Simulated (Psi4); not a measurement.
# UCAM-B3LYP/def2-TZVPP run of GeH3 (SMILES [GeH3])

What is the energy change on altering one bond length of GeH3 at UCAM-B3LYP/def2-TZVPP? The job is set up through a Python script.

The results are computed with Psi4 1.11.

3 further runs of the same task are left out: 1 that didn't finish, 2 set aside as unsound or not needed. Runs told in other sessions of the task aren't counted.

## (1) The molecule

GeH3 has 4 atoms, charge 0, and is taken as a doublet. SMILES: `[GeH3]`. The coordinates come from a PBE0-D4/def2-TZVP relaxation.

Bond lengths: Ge1–H2 1.539 Å, Ge1–H3 1.539 Å, Ge1–H4 1.539 Å. Angles: H2–Ge1–H3 111.1°, H2–Ge1–H4 111.1°, H3–Ge1–H4 111.1°.

## (2) The energy at UCAM-B3LYP/def2-TZVPP

Contents of calc.py:

```python
import psi4

psi4.set_memory('2200 MB')
psi4.set_num_threads(1)
psi4.set_output_file('psi4.out', False)

m = psi4.geometry("""
0 2
Ge     0.214600    -0.125900    -0.249400
H      1.055000     0.109600     1.018300
H     -0.882800    -1.175900    -0.000100
H     -0.386800     1.192200    -0.768800
symmetry c1
no_reorient
no_com
""")

psi4.set_options({
    'reference': 'uks',
    'puream': True,
    'e_convergence': 1e-09,
    'd_convergence': 1e-08,
    'scf_type': 'pk',
    'dft_radial_points': 99,
    'dft_spherical_points': 590,
    'maxiter': 100,
})

result, w = psi4.energy('cam-b3lyp/def2-TZVPP', molecule=m, return_wfn=True)
print('E =', round(result, 9))
```

Run with:

```
$ python calc.py
```

psi4.out, cut to the lines that bear on the results:

```text
[...]
  Running in c1 symmetry.
[...]
  Nuclear repulsion =   33.632092845179443
[...]
  Multiplicity = 2
[...]
  Nalpha       = 18
  Nbeta        = 17
[...]
    Number of basis functions: 90
[...]
   @UKS iter   1: -2077.26934597117224   -1.84662e+00   3.43086e-02 ADIIS/DIIS
[...]
   @UKS iter  12: -2078.86536410108602   -5.91172e-12   2.24958e-09 DIIS
[...]
   @S^2 Observed:                7.515082827E-01
[...]
    Orbital Energies [Eh]
    ---------------------
    Alpha Occupied:
       1A   -398.808604     2A    -49.846353     3A    -44.370549
       4A    -44.368073     5A    -44.368072     6A     -6.290910
       7A     -4.467495     8A     -4.461948     9A     -4.461948
      10A     -1.288728    11A     -1.287996    12A     -1.287996
      13A     -1.284055    14A     -1.284054    15A     -0.635411
      16A     -0.414157    17A     -0.414155    18A     -0.275101
    Alpha Virtual:
      19A      0.067072    20A      0.087563    21A      0.087565
      22A      0.188742    23A      0.216377    24A      0.216377
      25A      0.234937    26A      0.234937    27A      0.333084
[...]
  @UKS Final Energy: -2078.86536410108602
   => Energetics <=
    Nuclear Repulsion Energy =             33.6320928451794430
    One-Electron Energy =               -2963.0168800489705063
    Two-Electron Energy =                 912.9877487298156211
    DFT Exchange-Correlation Energy =     -62.4683256271107297
    Empirical Dispersion Energy =           0.0000000000000000
    VV10 Nonlocal Energy =                  0.0000000000000000
    Total Energy =                      -2078.8653641010860156
  UHF NO Occupations:
  HONO-2 :   16  A 1.9999283
  HONO-1 :   17  A 1.9994239
[...]
 Multipole Moments:
 ------------------------------------------------------------------------------------
     Multipole            Electronic (a.u.)      Nuclear  (a.u.)        Total (a.u.)
 ------------------------------------------------------------------------------------
 L = 1.  Multiply by 2.5417464519 to convert [e a0] to [Debye]
 Dipole X            :        -12.5572512           12.5715920            0.0143408
 Dipole Y            :          7.3670176           -7.3754121           -0.0083945
 Dipole Z            :         14.5935829          -14.6102286           -0.0166457
 Magnitude           :                                                    0.0235203
[...]
```

On the terminal:

```text
E = -2078.865364101
```

Run time: 20 s. Hardware: 1 thread of AMD EPYC 7R32 (Zen 2), shared host; peak memory 0.95 GiB.

## (3) The distorted shape at the same level

Contents of calc.py:

```python
import psi4

psi4.set_memory('2200 MB')
psi4.set_num_threads(1)
psi4.set_output_file('geh3.out', False)

molecule = psi4.geometry("""
0 2
Ge
H 1 1.539089
H 1 1.539135 2 111.11836
H 1 1.77 2 111.11763 3 124.27886
symmetry c1
""")

psi4.set_options({
    'reference': 'uks',
    'puream': True,
    'e_convergence': 1e-09,
    'd_convergence': 1e-08,
    'scf_type': 'pk',
    'dft_radial_points': 99,
    'dft_spherical_points': 590,
    'maxiter': 100,
})

result, w = psi4.energy('cam-b3lyp/def2-TZVPP', return_wfn=True)
psi4.oeprop(w, 'DIPOLE', 'WIBERG_LOWDIN_INDICES', 'LOWDIN_CHARGES', title='CAM-B3LYP')
print(f'cam-b3lyp/def2-TZVPP energy: {result:.10f} Eh')
```

Run with:

```
$ python calc.py
```

geh3.out, cut to the lines that bear on the results:

```text
[...]
  Running in c1 symmetry.
[...]
  Nuclear repulsion =   32.167329184550184
[...]
  Multiplicity = 2
[...]
  Nalpha       = 18
  Nbeta        = 17
[...]
    Number of basis functions: 90
[...]
   @UKS iter   1: -2077.21586204789355   -1.90026e+00   3.43976e-02 ADIIS/DIIS
[...]
   @UKS iter  13: -2078.85287771689218   -1.36424e-11   6.18487e-09 DIIS
[...]
   @S^2 Observed:                7.515667026E-01
[...]
    Orbital Energies [Eh]
    ---------------------
    Alpha Occupied:
       1A   -398.817394     2A    -49.853885     3A    -44.378106
       4A    -44.376026     5A    -44.375550     6A     -6.297807
       7A     -4.474235     8A     -4.469116     9A     -4.468462
      10A     -1.295337    11A     -1.294186    12A     -1.294151
      13A     -1.290936    14A     -1.290108    15A     -0.627521
      16A     -0.418487    17A     -0.394488    18A     -0.277904
    Alpha Virtual:
      19A      0.039028    20A      0.077922    21A      0.086962
      22A      0.189649    23A      0.215691    24A      0.215896
      25A      0.232708    26A      0.236910    27A      0.330694
[...]
  @UKS Final Energy: -2078.85287771689218
   => Energetics <=
    Nuclear Repulsion Energy =             32.1673291845501836
    One-Electron Energy =               -2959.9327683622059340
    Two-Electron Energy =                 911.3486815102451146
    DFT Exchange-Correlation Energy =     -62.4361200494811897
    Empirical Dispersion Energy =           0.0000000000000000
    VV10 Nonlocal Energy =                  0.0000000000000000
    Total Energy =                      -2078.8528777168921806
  UHF NO Occupations:
  HONO-2 :   16  A 1.9998966
  HONO-1 :   17  A 1.9994314
[...]
 Multipole Moments:
 ------------------------------------------------------------------------------------
     Multipole            Electronic (a.u.)      Nuclear  (a.u.)        Total (a.u.)
 ------------------------------------------------------------------------------------
 L = 1.  Multiply by 2.5417464519 to convert [e a0] to [Debye]
 Dipole X            :         -1.5233627            1.3962870           -0.1270757
 Dipole Y            :         -0.4392184            0.5176553            0.0784370
 Dipole Z            :         -0.3011537            0.3549643            0.0538106
 Magnitude           :                                                    0.1587330
[...]
```

Standard output:

```text
cam-b3lyp/def2-TZVPP energy: -2078.8528777169 Eh
```

Wall time 20 s (1 thread of AMD EPYC 7R32 (Zen 2), shared host); peak memory 0.94 GiB.

## (4) What came out

Level: UCAM-B3LYP/def2-TZVPP.

| quantity | value |
| --- | --- |
| first shape: total energy | -2078.86536 Eh |
| first shape: dipole moment | 0.06 D |
| first shape: HOMO energy (highest over α and β) | -7.49 eV |
| first shape: LUMO energy (lowest over α and β) | -1.84 eV |
| first shape: ⟨S²⟩ | 0.752 |
| distorted shape: total energy | -2078.85288 Eh |
| distorted shape: dipole moment | 0.40 D |
| distorted shape: HOMO energy (highest over α and β) | -7.56 eV |
| distorted shape: LUMO energy (lowest over α and β) | -1.97 eV |
| distorted shape: ⟨S²⟩ | 0.752 |
| energy change with the Ge1–H4 bond stretched from 1.539 to 1.770 Å | 0.340 eV |

What this shows: With the Ge1–H4 bond stretched from 1.539 to 1.770 Å the energy rises by 0.34 eV (7.8 kcal/mol). The first shape isn't relaxed at this level, so the change isn't measured from a minimum. With no_com the log's rotational constants are taken about the origin, not the centre of mass, so they aren't the molecule's.
